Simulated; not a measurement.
**BrH4NSi2: rigid scan of one bond length, by script**

How does the energy of BrH4NSi2 change as one bond is stretched? Aim: a rigid scan of one bond length, for BrH4NSi2, run from a script.

All numbers are computed with an electronic-structure code through its Python package. Level of theory: PBE/def2-SVP.

## (1) The structure

Bond lengths: Br1–Si2 2.118 Å, Si2–N3 1.661 Å, Si2–Si4 2.234 Å, N3–Si4 1.651 Å, Si2–H5 1.484 Å, N3–H6 1.048 Å, Si4–H7 1.460 Å, Si4–H8 1.515 Å. Angles (14 of 15 angles, heavy atoms first): Br1–Si2–N3 107.1°, Br1–Si2–Si4 119.8°, N3–Si2–Si4 47.4°, Si2–N3–Si4 84.8°, Si2–Si4–N3 47.8°, Br1–Si2–H5 116.9°, N3–Si2–H5 106.7°, Si4–Si2–H5 122.5°, Si2–N3–H6 109.0°, Si4–N3–H6 108.5°, Si2–Si4–H7 123.2°, Si2–Si4–H8 119.1°, N3–Si4–H7 109.0°, N3–Si4–H8 103.1°.

No structure file is read: the coordinates are typed or built in the script.

## (2) The code

Input file run_scan.py:

```python
"""Stretching a bond of BrH4NSi2, the rest held rigid."""

import warnings

import dft
import numpy as np

GEOMETRY = """
Br   -1.27140    2.17380   -1.32240
Si    0.29280    0.89210   -0.69150
N    -0.19550    0.18830    0.73190
Si   -0.16400   -1.22080   -0.12790
H     1.61010    1.52120   -0.42540
H     0.60860    0.18540    1.40410
H     0.81980   -2.11980    0.46820
H    -1.60820   -1.67730   -0.09290
"""

warnings.simplefilter("ignore", dft.DeckWarning)

molecule = dft.Crystal.molecule()
for line in GEOMETRY.strip().splitlines():
    symbol, *xyz = line.split()
    molecule = molecule.atom(symbol, [float(v) for v in xyz])

symbols = [site.symbol for site in molecule.cartesian_sites]
start = np.array([site.position_ang for site in molecule.cartesian_sites])
axis = (start[6] - start[3]) / np.linalg.norm(start[6] - start[3])
moving = [6]
lengths, energies = [1.285, 1.343, 1.402, 1.46, 1.518, 1.577, 1.635, 1.723], []
for length in lengths:
    xyz = start.copy()
    xyz[moving] += (length - np.linalg.norm(start[6] - start[3])) * axis
    point = dft.Crystal.molecule()
    for symbol, place in zip(symbols, xyz):
        point = point.atom(symbol, place.tolist())
    setup = (
        point.calculation()
        .basis(gaussian="def2-SVP")
        .functional("pbe")
    )
    r = setup.run().report
    energies.append(r["free_energy_ev"])
    print(f"r = {length:6.3f} A  E = {energies[-1]:.5f} eV  <S^2> = {abs(r['mean_field']['state']['spin_squared']):.3f}")

# quartic fit about the minimum
fit = np.polynomial.Polynomial.fit(lengths, np.array(energies) - min(energies), 4).convert()
roots = [r.real for r in fit.deriv().roots() if abs(r.imag) < 1e-9 and fit.deriv(2)(r.real) > 0]
r_e = min(roots, key=lambda r: abs(r - lengths[int(np.argmin(energies))]))
print(f"minimum of the fit at {r_e:.4f} A, force constant {fit.deriv(2)(r_e):.2f} eV/A^2")
```

## (3) The calls as engine input

The engine receives this input (first run):

```yaml
crystal:
  periodic: [false, false, false]
  atoms:
    - { symbol: Br, position_ang: [-1.2714, 2.1738, -1.3224] }
    - { symbol: Si, position_ang: [0.2928, 0.8921, -0.6915] }
    - { symbol: "N", position_ang: [-0.1955, 0.1883, 0.7319] }
    - { symbol: Si, position_ang: [-0.164, -1.2208, -0.1279] }
    - { symbol: H, position_ang: [1.6101, 1.5212, -0.4254] }
    - { symbol: H, position_ang: [0.6086, 0.1854, 1.4041] }
    - { symbol: H, position_ang: [0.7019196652847919, -2.012080523572909, 0.39677443837798787] }
    - { symbol: H, position_ang: [-1.6082, -1.6773, -0.0929] }
basis:
  gaussian:
    orbitals: def2-SVP
hamiltonian:
  xc: pbe
```

## (4) Launch

The run is started by

```
> python run_scan.py
```

What it wrote:

```text
r =  1.285 A  E = -87320.56872 eV  <S^2> = 0.000
r =  1.343 A  E = -87320.85594 eV  <S^2> = 0.000
r =  1.402 A  E = -87321.03393 eV  <S^2> = 0.000
r =  1.460 A  E = -87321.12062 eV  <S^2> = 0.000
r =  1.518 A  E = -87321.13903 eV  <S^2> = 0.000
r =  1.577 A  E = -87321.10362 eV  <S^2> = 0.000
r =  1.635 A  E = -87321.02814 eV  <S^2> = 0.000
r =  1.723 A  E = -87320.85819 eV  <S^2> = 0.000
minimum of the fit at 1.5066 A, force constant 16.42 eV/A^2
```

Run time: 23 s. Hardware: 1 thread of Arm Neoverse V2, shared host; peak memory 0.21 GiB.

## (5) What changed from run to run

The engine's inputs for some of the other runs:

Run 2, against run 1:

```diff
@@ -10 +10 @@
-    - { symbol: H, position_ang: [0.7019196652847919, -2.012080523572909, 0.39677443837798787] }
+    - { symbol: H, position_ang: [0.7410039770252728, -2.0477959090726983, 0.42045624182228614] }
```

Run 4, against run 1:

```diff
@@ -10 +10 @@
-    - { symbol: H, position_ang: [0.7019196652847919, -2.012080523572909, 0.39677443837798787] }
+    - { symbol: H, position_ang: [0.8198464679500359, -2.119842462580893, 0.4682281556668189] }
```

Run 6, against run 1:

```diff
@@ -10 +10 @@
-    - { symbol: H, position_ang: [0.7019196652847919, -2.012080523572909, 0.39677443837798787] }
+    - { symbol: H, position_ang: [0.898688958874799, -2.1918890160890876, 0.5160000695113517] }
```

Lines on the test bed's own set-up are left out of the output.

## (6) What each run gave

One row for each of the 8 runs:

| run | distance (Å) | energy from run 5 (eV) | SCF cycles | CPU time (s) |
| --- | --- | --- | --- | --- |
| 1 | 1.28 | 0.5703 | 19 | 2.8 |
| 2 | 1.34 | 0.2831 | 19 | 2.8 |
| 3 | 1.40 | 0.1051 | 19 | 2.8 |
| 4 | 1.46 | 0.0184 | 19 | 2.8 |
| 5 | 1.52 | 0.0000 | 19 | 2.8 |
| 6 | 1.58 | 0.0354 | 19 | 2.8 |
| 7 | 1.64 | 0.1109 | 19 | 2.8 |
| 8 | 1.72 | 0.2808 | 19 | 2.8 |

## (7) What came out

| quantity | value |
| --- | --- |
| bond length at the fit's minimum | 1.5066 Å |
| runs compared | 8 |
| range of energy | 0.570 eV |
| lowest point, distance (Å) | 1.52 |

**Reading.** The lowest point, at 1.52, lies inside the range. The ends stand 0.57 and 0.281 eV above it. Reading the output:
- The rest of the molecule is held rigid at a force-field or estimated start geometry, and the basis set is modest; single-reference methods fail as a bond breaks.
- The orbitals are restricted, so S² is zero by construction.
